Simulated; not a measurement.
# Mo3Os: a trial structure relaxed, part 3 of 3

Aim: relax Mo3Os from this start, Na3As type (P6_3/mmc, No. 194), and see where it ends.

DFT PBE, scalar-relativistic, plane waves, PAW. The steps go on from the part before.

## 4. The relaxation


Input file input.yaml:

```yaml
crystal:
  lattice:
    - [4.4325524745, 0.0, 0.0]
    - [-2.2162762372, 3.8387030465, 0.0]
    - [0.0, 0.0, 7.7370002742]
  atoms:
    - { symbol: Mo, position: [0.0, 0.0, 0.25] }
    - { symbol: Mo, position: [0.0, 0.0, 0.75] }
    - { symbol: Mo, position: [0.3333333333, 0.6666666667, 0.5733536481] }
    - { symbol: Mo, position: [0.6666666667, 0.3333333333, 0.0733536481] }
    - { symbol: Mo, position: [0.3333333333, 0.6666666667, 0.9266463519] }
    - { symbol: Mo, position: [0.6666666667, 0.3333333333, 0.4266463519] }
    - { symbol: Os, position: [0.3333333333, 0.6666666667, 0.25] }
    - { symbol: Os, position: [0.6666666667, 0.3333333333, 0.75] }
basis:
  ecutwfc: 420
kpoints:
  mp_grid: { grid: [12, 12, 6] }
hamiltonian:
  xc: pbe
scf:
  occupations: { method: gaussian, width: 0.1 }
output:
  forces: true
  stress: true
  eigenvalues: true
  write_density: true
  write_potential: true
  elf: true
  volumetric_format: npy
relax:
  adjacent_minimum: "off"
  f_tol: 0.01
  max_steps: 80
  cell: { stress_tol: 0.05 }
```

Run with:

```sh
$ dft run input.yaml --threads 1 --pin off --max-ram 2560MiB --backend cpu --events-out ev --progress --plain --runs-dir out
```

The log of the run:

```text
Warning: RAYON_NUM_THREADS=1 ignored (pool sized by the plan → 1); use --threads N
Engine: dft, x86_64-unknown-linux-gnu
Pseudopotentials: kind: paw
Pseudopotential: Mo, paw, valence charge 14, recommended cutoff 420 eV (normal), Mo.paw
Pseudopotential: Os, paw, valence charge 16, recommended cutoff 420 eV (normal), Os.paw
Functional definition: PBE
  parameter kappa = 0.804
  parameter beta = 0.06672455060314922
  exchange = pbe_x(kappa = kappa, mu = beta*pi^2/3)
  correlation = pbe_c(beta = beta)
Crystal: 8 atoms, lattice volume = 131.647 Å³
Basis set: ecut = 420 eV, 2599 PW (Γ), exchange–correlation on 60×60×108 points (8 copies of the dense FFT grid, shifted against one another)
Bands: 70, of which v1, the nominal top of the filled ones, is band 58 counted from 1 (57 counted from 0)
Symmetry: 24 space group operations
Space group: P63/mmc (ITA 194), of the structure as read, at distance tolerance 5.1e-5 Å
k-points: 76 of 864
Non-local potential: Mo, projectors of the file, l = 0: 3, l = 1: 2, l = 2: 2, l = 3: 1
Non-local potential: Os, projectors of the file, l = 0: 3, l = 1: 2, l = 2: 2, l = 3: 1
PAW form: soft (Blöchl's): semilocal exchange-correlation on the pseudo side does not see the compensation charge
PAW one-centre angular grid: Mo, 590 points (default); XC on 64 Gauss nodes
PAW one-centre angular grid: Os, 590 points (default); XC on 64 Gauss nodes
Initial density: superposition of atomic densities (neutral atoms: chi_scale 0, normalization atom), corrected by the library's trained network
Initial wavefunctions: pseudopotential atomic-orbital guess
Functional: x = pbe(κ = 0.804, μ = 0.2195149727645171), c = pbe(β = 0.06672455060314922)
SCF iter   1: F=—  HF=-52502.186905 eV  |F-HF|=—  |Δ(HF+E_count)|=         —  Δρ=7.73e-3  dr2=7.72e-2  ethr=1.77e-3  ⟨swp⟩=4.4  Hψ=17157  notcnv=0
preconditioner: auto → Kerker (q_TF=auto, 2.671 Å⁻¹)  [metal: Δε(μ)=0.002 eV  Ē_g=4.372 eV  σ=0.100 eV  W_gap=0.01  n_scr=36 (ndim 8)  ℏωp=23.3 eV  f_vac=0.000  D(μ)=6.71/eV (n_scr^D=66)]
SCF iter   2: F=—  HF=-52502.183302 eV  |F-HF|=—  |Δ(HF+E_count)|=   3.60e-3  Δρ=4.07e-3  dr2=1.82e-2  ethr=6.65e-5  ⟨swp⟩=1.6  Hψ=6351  notcnv=0  defer=1
SCF iter   3: F=—  HF=-52502.182610 eV  |F-HF|=—  |Δ(HF+E_count)|=   6.92e-4  Δρ=5.82e-4  dr2=2.88e-4  ethr=1.57e-5  ⟨swp⟩=2.0  Hψ=6408  notcnv=0  defer=1
SCF iter   4: F=—  HF=-52502.182632 eV  |F-HF|=—  |Δ(HF+E_count)|=   2.19e-5  Δρ=7.36e-5  dr2=1.13e-5  ethr=2.48e-7  ⟨swp⟩=2.0  Hψ=6881  notcnv=0  defer=1
SCF iter   5: F=—  HF=-52502.182674 eV  |F-HF|=—  |Δ(HF+E_count)|=   4.24e-5  Δρ=2.27e-5  dr2=1.13e-6  ethr=9.71e-9  ⟨swp⟩=2.0  Hψ=6862  notcnv=0  defer=1
SCF iter   6: F=—  HF=-52502.182674 eV  |F-HF|=—  |Δ(HF+E_count)|=   2.74e-7  Δρ=7.03e-6  dr2=1.13e-7  ethr=9.77e-10  ⟨swp⟩=2.0  Hψ=6880  notcnv=0  defer=1
SCF iter   7: F=-52502.182674 eV  HF=-52502.182674 eV  |F-HF|=9.53e-10  |Δ(HF+E_count)|=   1.67e-8  Δρ=1.80e-6  dr2=4.31e-9  ethr=8.62e-11  ⟨swp⟩=11.0  Hψ=31309  notcnv=0
SCF 1 converged in 7 iterations: F = -52502.182674 eV  dr2 = 4.31e-9
relax step   1: F+E_penalty+E_count = -52502.18267408 eV  Δ(F+E_penalty+E_count) = +0.000e0 eV  max|allowed force component| = 1.108e-1 eV/Å  Δτ_max = 0.0000 Å  P = +0.865 GPa  Ω = 131.647 Å³  (7 SCF iters, dr2 threshold 1.00e-7 eV, accepted)
Crystal: 8 atoms, lattice volume = 133.140 Å³
Basis set: ecut = 420 eV, 2625 PW (Γ), exchange–correlation on 60×60×108 points (8 copies of the dense FFT grid, shifted against one another)
Initial density: handed on by an earlier stage of this run
Initial wavefunctions: those handed on with the density
iter 1 solved again at ethr=4.34e-6 eV; its pass at ethr=3.10e-3 eV (dr2=5.03e-3 eV) is discarded
SCF iter   1: F=—  HF=-52502.180289 eV  |F-HF|=—  |Δ(HF+E_count)|=         —  Δρ=2.41e-3  dr2=5.01e-3  ethr=4.34e-6  ⟨swp⟩=2.0  Hψ=25403  notcnv=0
preconditioner: auto → Kerker (q_TF=auto, 2.666 Å⁻¹)  [metal: Δε(μ)=0.024 eV  Ē_g=4.315 eV  σ=0.100 eV  W_gap=0.13  n_scr=36 (ndim 8)  ℏωp=23.2 eV  f_vac=0.000  D(μ)=6.80/eV (n_scr^D=66)]
SCF iter   2: F=—  HF=-52502.180071 eV  |F-HF|=—  |Δ(HF+E_count)|=   2.19e-4  Δρ=1.38e-3  dr2=1.50e-3  ethr=4.32e-6  ⟨swp⟩=1.1  Hψ=5329  notcnv=0
SCF iter   3: F=—  HF=-52502.179996 eV  |F-HF|=—  |Δ(HF+E_count)|=   7.40e-5  Δρ=1.58e-4  dr2=3.37e-5  ethr=1.29e-6  ⟨swp⟩=1.9  Hψ=6520  notcnv=0
SCF iter   4: F=—  HF=-52502.180023 eV  |F-HF|=—  |Δ(HF+E_count)|=   2.70e-5  Δρ=3.24e-5  dr2=1.68e-6  ethr=2.91e-8  ⟨swp⟩=2.0  Hψ=7025  notcnv=0
iter 5 did not close the SCF: its close was put off for the readings that it lacked (scf_convergence_deferred on its scf_iter line)
SCF iter   5: F=-52502.180023 eV  HF=-52502.180023 eV  |F-HF|=4.46e-8  |Δ(HF+E_count)|=   4.04e-7  Δρ=6.26e-6  dr2=8.37e-8  ethr=1.45e-9  ⟨swp⟩=2.0  Hψ=7324  notcnv=0
SCF iter   6: F=-52502.180023 eV  HF=-52502.180023 eV  |F-HF|=4.61e-9  |Δ(HF+E_count)|=   1.82e-8  Δρ=1.90e-6  dr2=8.38e-9  ethr=7.21e-11  ⟨swp⟩=5.6  Hψ=29842  notcnv=0
SCF 2 converged in 6 iterations: F = -52502.180023 eV  dr2 = 8.38e-9
relax step   2: F+E_penalty+E_count = -52502.18002303 eV  Δ(F+E_penalty+E_count) = +2.651e-3 eV  max|allowed force component| = 1.237e-1 eV/Å  Δτ_max = 0.0149 Å  P = -1.858 GPa  Ω = 133.140 Å³  energy of the carried Pulay correction = -4.796e-4 eV  (6 SCF iters, dr2 threshold 8.00e-7 eV, rejected (line search))
Crystal: 8 atoms, lattice volume = 132.129 Å³
iter 1 solved again at ethr=1.22e-6 eV; its pass at ethr=3.10e-3 eV (dr2=1.41e-3 eV) is discarded
SCF iter   1: F=—  HF=-52502.187648 eV  |F-HF|=—  |Δ(HF+E_count)|=         —  Δρ=1.23e-3  dr2=1.42e-3  ethr=1.22e-6  ⟨swp⟩=3.1  Hψ=25453  notcnv=0
preconditioner: auto → Kerker (q_TF=auto, 2.670 Å⁻¹)  [metal: Δε(μ)=0.010 eV  Ē_g=4.354 eV  σ=0.100 eV  W_gap=0.06  n_scr=36 (ndim 8)  ℏωp=23.3 eV  f_vac=0.000  D(μ)=6.77/eV (n_scr^D=66)]
SCF iter   2: F=—  HF=-52502.187584 eV  |F-HF|=—  |Δ(HF+E_count)|=   6.35e-5  Δρ=7.06e-4  dr2=4.39e-4  ethr=1.22e-6  ⟨swp⟩=1.1  Hψ=5331  notcnv=0
SCF iter   3: F=—  HF=-52502.187554 eV  |F-HF|=—  |Δ(HF+E_count)|=   3.04e-5  Δρ=7.90e-5  dr2=9.66e-6  ethr=3.79e-7  ⟨swp⟩=2.1  Hψ=6818  notcnv=0
SCF iter   4: F=—  HF=-52502.187598 eV  |F-HF|=—  |Δ(HF+E_count)|=   4.46e-5  Δρ=1.71e-5  dr2=5.06e-7  ethr=8.33e-9  ⟨swp⟩=2.1  Hψ=7278  notcnv=0
SCF iter   5: F=—  HF=-52502.187598 eV  |F-HF|=—  |Δ(HF+E_count)|=   1.22e-7  Δρ=3.71e-6  dr2=3.18e-8  ethr=4.36e-10  ⟨swp⟩=2.0  Hψ=7296  notcnv=0
SCF iter   6: F=—  HF=-52502.187598 eV  |F-HF|=—  |Δ(HF+E_count)|=   6.89e-9  Δρ=1.01e-6  dr2=1.98e-9  ethr=2.74e-11  ⟨swp⟩=2.0  Hψ=7194  notcnv=0
SCF iter   7: F=—  HF=-52502.187598 eV  |F-HF|=—  |Δ(HF+E_count)|=  3.35e-10  Δρ=2.46e-7  dr2=8.15e-11  ethr=1.70e-12  ⟨swp⟩=2.0  Hψ=7348  notcnv=0
SCF iter   8: F=-52502.187598 eV  HF=-52502.187598 eV  |F-HF|=1.46e-11  |Δ(HF+E_count)|=  7.28e-12  Δρ=4.80e-8  dr2=2.55e-12  ethr=1.00e-12  ⟨swp⟩=5.1  Hψ=20837  notcnv=0
SCF 3 converged in 8 iterations: F = -52502.187598 eV  dr2 = 2.55e-12
relax step   3: F+E_penalty+E_count = -52502.18759806 eV  Δ(F+E_penalty+E_count) = -4.924e-3 eV  max|allowed force component| = 2.121e-3 eV/Å  Δτ_max = 0.0072 Å  P = -0.024 GPa  Ω = 132.129 Å³  energy of the carried Pulay correction = -1.555e-4 eV  (8 SCF iters, accepted)
[... 12 lines left out ...]
relax step   4: F+E_penalty+E_count = -52502.18785326 eV  Δ(F+E_penalty+E_count) = -2.552e-4 eV  max|allowed force component| = 9.653e-3 eV/Å  Δτ_max = 0.0013 Å  P = -0.030 GPa  Ω = 132.138 Å³  energy of the carried Pulay correction = -1.582e-4 eV  (6 SCF iters, dr2 threshold 2.28e-7 eV, accepted)
[... 12 lines left out ...]
relax step   5: F+E_penalty+E_count = -52502.18788673 eV  Δ(F+E_penalty+E_count) = -3.346e-5 eV  max|allowed force component| = 2.963e-3 eV/Å  Δτ_max = 0.0003 Å  P = -0.011 GPa  Ω = 132.127 Å³  energy of the carried Pulay correction = -1.546e-4 eV  (6 SCF iters, accepted)
Initial wavefunctions: pseudopotential atomic-orbital guess (no wavefunctions were taken with the density)
iter 1 solved again at ethr=3.84e-8 eV; its pass at ethr=3.10e-3 eV (dr2=4.45e-5 eV) is discarded
SCF iter   1: F=—  HF=-52502.188016 eV  |F-HF|=—  |Δ(HF+E_count)|=         —  Δρ=6.81e-5  dr2=1.76e-7  ethr=3.84e-8  ⟨swp⟩=3.6  Hψ=31480  notcnv=0
SCF iter   2: F=—  HF=-52502.188070 eV  |F-HF|=—  |Δ(HF+E_count)|=   5.42e-5  Δρ=3.47e-5  dr2=4.51e-8  ethr=1.51e-10  ⟨swp⟩=2.1  Hψ=8153  notcnv=0
SCF iter   3: F=—  HF=-52502.188074 eV  |F-HF|=—  |Δ(HF+E_count)|=   3.66e-6  Δρ=6.14e-7  dr2=2.41e-10  ethr=3.89e-11  ⟨swp⟩=1.1  Hψ=5732  notcnv=0
iter 4 did not close the SCF: its close was put off for the readings that it lacked (scf_convergence_deferred on its scf_iter line)
SCF iter   4: F=-52502.188074 eV  HF=-52502.188074 eV  |F-HF|=1.46e-11  |Δ(HF+E_count)|=  4.22e-10  Δρ=1.53e-7  dr2=1.48e-11  ethr=1.00e-12  ⟨swp⟩=1.2  Hψ=5392  notcnv=0
iter 5 did not close the SCF: its close was put off for the readings that it lacked (scf_convergence_deferred on its scf_iter line)
SCF iter   5: F=-52502.188074 eV  HF=-52502.188074 eV  |F-HF|=2.18e-11  |Δ(HF+E_count)|=  2.91e-11  Δρ=2.86e-8  dr2=7.96e-13  ethr=1.00e-12  ⟨swp⟩=1.0  Hψ=5320  notcnv=0
iter 6 did not close the SCF: its close was put off for the readings that it lacked (scf_convergence_deferred on its scf_iter line)
SCF iter   6: F=-52502.188074 eV  HF=-52502.188074 eV  |F-HF|=1.46e-11  |Δ(HF+E_count)|=  2.91e-11  Δρ=7.28e-9  dr2=8.96e-14  ethr=1.00e-12  ⟨swp⟩=1.0  Hψ=5320  notcnv=0
iter 7 did not close the SCF: its close was put off for the readings that it lacked (scf_convergence_deferred on its scf_iter line)
SCF iter   7: F=-52502.188074 eV  HF=-52502.188074 eV  |F-HF|=1.46e-11  |Δ(HF+E_count)|=    0.00e0  Δρ=1.97e-9  dr2=8.31e-15  ethr=1.00e-12  ⟨swp⟩=1.0  Hψ=5320  notcnv=0
SCF iter   8: F=-52502.188074 eV  HF=-52502.188074 eV  |F-HF|=1.46e-11  |Δ(HF+E_count)|=  1.46e-11  Δρ=5.51e-10  dr2=5.48e-16  ethr=1.00e-12  ⟨swp⟩=2.0  Hψ=12923  notcnv=0
SCF 6 converged in 8 iterations: F = -52502.188074 eV  dr2 = 5.48e-16
relax step   6: F+E_penalty+E_count = -52502.18807366 eV  Δ(F+E_penalty+E_count) = -1.869e-4 eV  max|allowed force component| = 2.985e-3 eV/Å  Δτ_max = 0.0000 Å  P = -0.012 GPa  Ω = 132.127 Å³  stress off target by 1.72e-2 GPa  SCF on the basis re-selected at this cell (its energy is not comparable with the rows above)  (8 SCF iters)
basis re-selected at this cell: Δ(F+E_penalty+E_count) = -1.869e-4 eV, ΔP = -0.001 GPa vs the last step (what re-selecting the basis moved, of the pressure what is left beyond the Pulay correction that the steps carried, after the strain that the cell walked since its last selection, with what the two solves' SCF thresholds leave and, on support functions, any second-order correction that the steps lacked; it is no measure of the basis error at this ecutwfc). This SCF's stress stands 1.72e-2 GPa from its target on what of the cell is left free (relax.cell.stress_tol is 5.00e-2 GPa) and its largest allowed force component is 2.99e-3 eV/Å (relax.f_tol is 1.00e-2 eV/Å): within both
SCF converged after 8 iterations
Free energy (F): -52502.188074 eV
Harris-Foulkes:  -52502.188074 eV  (|F-HF|=1.46e-11)
Internal energy: -52502.154229 eV  (E = F + TS)
E sigma→0 (E₀):  -52502.171152 eV
Entropy (-TS):   -0.033844 eV (-4.231 meV/atom)
Fermi energy:    20.025794 eV
--- Per-component energies (eV) ---
  E_band       = -709.078056
  E_kinetic    = 3763.694506
  E_local      = -7389.498729  (includes V_loc(G=0)·N_el)
  E_nonlocal   = 856.172532
  E_hartree    = 2640.679511
  E_xc         = -1630.845669
  E_vxc        = -1937.443583  (∫ρ·V_xc dr)
  E_paw        = -37231.831251  (= ΣΔE_a)
  E_vpaw       = -1283.361929  (= ΣTr[D̂ρ^β])
  E_aug_tail   = 0.000125  (compensation charges beyond the density's cutoff)
  E_ewald      = -13510.525255
  E_smearing   = -0.033844  (= −TS)
  E_closure    = -0.000000  (closes the sum)
  Σ components = -52502.188074   (vs F -52502.188074, Δ=0.00e0)
--- Forces (eV/Å), atoms counted from 1 ---
  atom   1  Mo    -0.00000000    -0.00000000    -0.00000000
  atom   2  Mo    -0.00000000     0.00000000     0.00000000
  atom   3  Mo     0.00000000    -0.00000000    -0.00298532
  atom   4  Mo    -0.00000000     0.00000000    -0.00298532
  atom   5  Mo     0.00000000    -0.00000000     0.00298532
  atom   6  Mo    -0.00000000     0.00000000     0.00298532
  atom   7  Os    -0.00000000     0.00000000     0.00000000
  atom   8  Os    -0.00000000    -0.00000000    -0.00000000
  max |Σ_I F_I| component: 7.86e-17 eV/Å
--- Stress (GPa, compression-positive) ---
       -0.009188      -0.000000       0.000000
        0.000000      -0.009188      -0.000000
        0.000000      -0.000000      -0.017190
  P = ⅓ Tr σ = -0.0119 GPa (-0.119 kbar)
--- Band table (eV; the first three rows and the last of 76) ---
  k-point 0: bands = ["-65.9966", "-65.9966", "-40.9972", "-40.9200", "-40.9186", "-40.8516", "-40.8009", "-40.7886", "-25.6265", "-25.6132", "-25.4302", "-25.4302", "-25.4286", "-25.4286", "-15.3346", "-15.2646", "-15.2520", "-15.2520", "-15.1064", "-15.1064", "-15.0762", "-15.0762", "-15.0513", "-15.0510", "-14.8597", "-14.8443", "-14.8443", "-14.7458", "-14.6969", "-14.6969", "-14.6199", "-14.6199", "12.3537", "14.2787", "14.9439", "15.2945", "15.2945", "15.7731", "15.7731", "15.9626", "15.9626", "16.1238", "16.3417", "16.3417", "16.6036", "17.1398", "17.4918", "17.4918", "18.1270", "18.1270", "18.8144", "18.8280", "18.8280", "19.0752", "19.0752", "19.5136", "19.5136", "20.3095", "20.3095", "21.0725", "21.0725", "21.3570", "21.4727", "21.9016", "21.9016", "22.1206", "22.1452", "22.1850", "22.1850", "22.3296"]
  k-point 1: bands = ["-65.9966", "-65.9966", "-40.9946", "-40.9396", "-40.8994", "-40.8532", "-40.8003", "-40.7896", "-25.6257", "-25.6142", "-25.4301", "-25.4301", "-25.4287", "-25.4287", "-15.3213", "-15.2579", "-15.2471", "-15.2471", "-15.1391", "-15.1391", "-15.0526", "-15.0519", "-15.0395", "-15.0395", "-14.8633", "-14.8587", "-14.8587", "-14.7610", "-14.6880", "-14.6880", "-14.6233", "-14.6233", "12.4518", "14.1003", "15.0043", "15.2627", "15.2627", "15.5514", "15.5514", "16.2383", "16.2383", "16.3488", "16.4234", "16.4234", "16.5158", "17.2441", "17.4758", "17.4758", "18.0378", "18.0378", "18.6023", "18.8521", "18.8521", "19.1556", "19.1556", "19.4325", "19.4325", "20.2151", "20.2151", "20.7508", "21.1629", "21.1629", "21.3749", "21.5050", "21.8653", "21.8653", "22.1768", "22.1768", "22.3082", "22.3082"]
  k-point 2: bands = ["-65.9966", "-65.9966", "-40.9871", "-40.9586", "-40.8818", "-40.8585", "-40.7985", "-40.7923", "-25.6236", "-25.6169", "-25.4298", "-25.4298", "-25.4290", "-25.4290", "-15.2885", "-15.2480", "-15.2328", "-15.2328", "-15.1775", "-15.1775", "-15.0561", "-15.0548", "-14.9895", "-14.9895", "-14.8941", "-14.8941", "-14.8629", "-14.7991", "-14.6687", "-14.6687", "-14.6332", "-14.6332", "12.7323", "13.6529", "15.2185", "15.2185", "15.3088", "15.3436", "15.3436", "16.2337", "16.5625", "16.5625", "16.5942", "16.5942", "16.7884", "17.4257", "17.4602", "17.4602", "17.8137", "17.8137", "18.3175", "18.9302", "18.9302", "19.2525", "19.2525", "19.3668", "19.3668", "19.5817", "19.9694", "19.9694", "21.3683", "21.3683", "21.3853", "21.5058", "21.7588", "21.7588", "22.1738", "22.1738", "22.2554", "22.2554"]
  k-point 75: bands = ["-65.9965", "-65.9965", "-40.9030", "-40.9030", "-40.8859", "-40.8859", "-40.8528", "-40.8528", "-25.6212", "-25.6212", "-25.4344", "-25.4344", "-25.4131", "-25.4131", "-15.3664", "-15.3664", "-15.2776", "-15.2776", "-15.2597", "-15.2597", "-14.9753", "-14.9753", "-14.9313", "-14.9313", "-14.8921", "-14.8921", "-14.7800", "-14.7800", "-14.6561", "-14.6561", "-14.6198", "-14.6198", "15.0504", "15.0504", "15.0651", "15.0651", "15.1943", "15.1943", "15.8595", "15.8595", "16.1431", "16.1431", "16.7248", "16.7248", "17.7906", "17.7906", "17.9929", "17.9929", "18.0781", "18.0781", "18.3101", "18.3101", "18.3122", "18.3122", "19.0694", "19.0694", "19.1253", "19.1253", "19.7400", "19.7400", "21.0306", "21.0306", "21.3023", "21.3023", "21.3249", "21.3249", "22.3042", "22.3042", "22.6888", "22.6888"]
--- Relaxed structure (5 steps of the walk, 4 accepted, 1 SCFs on fresh bases) ---
  F+E_penalty+E_count = -52502.18807366 eV   max|allowed force component| = 2.985e-3 eV/Å   (the final SCF, on the basis selected at the relaxed cell)
  cell:  # Å, volume = 132.1267 Å³
    - [4.427837465619884, -2.8836515036191823e-11, -2.796873232187981e-34]
    - [-2.2139187327849688, 3.8346197290697437, 1.7617611066137838e-34]
    - [-4.881929562904982e-34, 7.322894344357472e-35, 7.7817379853198325]
  atoms:
    - { symbol: Mo, position: [-1.3225828154081652e-34, -3.187972527964899e-35, 0.25000000000000006] }
    - { symbol: Mo, position: [1.8279212757881144e-34, 7.682491173845983e-35, 0.7500000000000001] }
    - { symbol: Mo, position: [0.33333333333333326, 0.6666666666666665, 0.5722968318970092] }
    - { symbol: Mo, position: [0.6666666666666667, 0.33333333333333326, 0.07229683189700924] }
    - { symbol: Mo, position: [0.33333333333333326, 0.6666666666666665, 0.927703168102991] }
    - { symbol: Mo, position: [0.6666666666666667, 0.33333333333333326, 0.42770316810299086] }
    - { symbol: Os, position: [0.33333333333333326, 0.6666666666666665, 0.25000000000000006] }
    - { symbol: Os, position: [0.6666666666666667, 0.33333333333333326, 0.7500000000000001] }
```

It took 2 min on 1 thread of Intel Xeon 6975P-C (Granite Rapids), shared host; peak memory 0.78 GiB.

The steps of the relaxation:

```csv
step,energy from step 1 (eV/cell),largest force component (eV/Å),pressure (GPa),volume (Å³)
1,0.0000,0.1108,0.86,131.65
2,0.0027,0.1237,-1.86,133.14
3,-0.0049,0.0021,-0.02,132.13
4,-0.0052,0.0097,-0.03,132.14
5,-0.0052,0.0030,-0.01,132.13
6,-0.0054,0.0030,-0.01,132.13
```

Step 1 is the start. Step 6 repeats the geometry before it on a plane-wave basis chosen anew for that cell, so its energy need not be comparable with the rows above. Step 2 was tried and not accepted.

|  | before | after | change |
| --- | --- | --- | --- |
| a (Å) | 4.433 | 4.428 | -0.1 % |
| b (Å) | 4.433 | 4.428 | -0.1 % |
| c (Å) | 7.737 | 7.782 | +0.6 % |
| volume (Å³/atom) | 16.46 | 16.52 | +0.4 % |
| shortest distance (Å) | 2.502 | 2.508 | +0.2 % |
| space group (0.01 Å) | P6_3/mmc | P6_3/mmc | same |

The run keeps the 24 symmetry operations of the start, so it could not have lowered the symmetry.

Density in a lattice plane of the grid's cell (edges 4.43 and 7.78 Å, at 0.333 of the third edge), which holds Mo and Os.

Ten even steps from ' ' (0.17 e/Å³) to '@' (7.89 e/Å³):
```
                            
                            
                ..::::..    
              ..++%%##==..  
              --%%@@@@**..  
              ..++%%##==..  
                ..::::..    
                            
                  ..        
              ..--++==::    
              ::**%%##++..  
              ::**%%##++..  
                ::====..    
                            
                            
                            
                ::==--..    
              ::**%%##++..  
              ::**%%%%++..  
                --++==::    
```
Columns run along the first of these edges and rows up along the second, over one cell in 14 and 20 even steps from the bottom left corner. Atoms in the plane (fractional): Mo at (0.67, 0.07), Mo at (0.67, 0.43), Os at (0.67, 0.75).

ELF in the same plane.

Ten even steps from '0' (0.16) to '9' (0.74):
```
21001221132112
32112444333344
42223432466324
42113424888733
32112326835952
42113424888733
42223432466324
32112443333344
21001221233112
21001103799610
22222117957951
34444216967941
44334312799512
43333431132113
33433443222234
43333431122113
44334312799512
34444217967941
22222117957951
21001102899610
```
Columns run along the first of these edges and rows up along the second, over one cell in 14 and 20 even steps from the bottom left corner. Atoms in the plane (fractional): Mo at (0.67, 0.07), Mo at (0.67, 0.43), Os at (0.67, 0.75).

Both are smooth fields of the valence electrons: close to the nuclei they are not physical.

The highest ELF values outside the cores: 0.47 between the atoms, 1.5 Å from Os.

## 5. Results

What follows sums up all 3 parts. Changes of volume or cell count from the first structure of part 1.

Formation energies count from the elements, computed with the same settings in runs not shown here.

```
                          quantity                                                                       value
                              cell  a = 4.428 Å, b = 4.428 Å, c = 7.782 Å, α = 90.00°, β = 90.00°, γ = 120.00°
                       space group                                                          P6_3/mmc (No. 194)
                            volume                                                               16.52 Å³/atom
                   gap on the mesh                                                                none (metal)
formation energy from the elements                                                              +0.383 eV/atom
```

In words: The space group stayed P6_3/mmc, and from the first guess the volume went from 16.50 to 16.52 Å³/atom. The formation energy of +0.38 eV/atom is positive, so the elements lie lower than this structure; another structure of the compound can lie lower. Spin-orbit coupling is left out for Os.
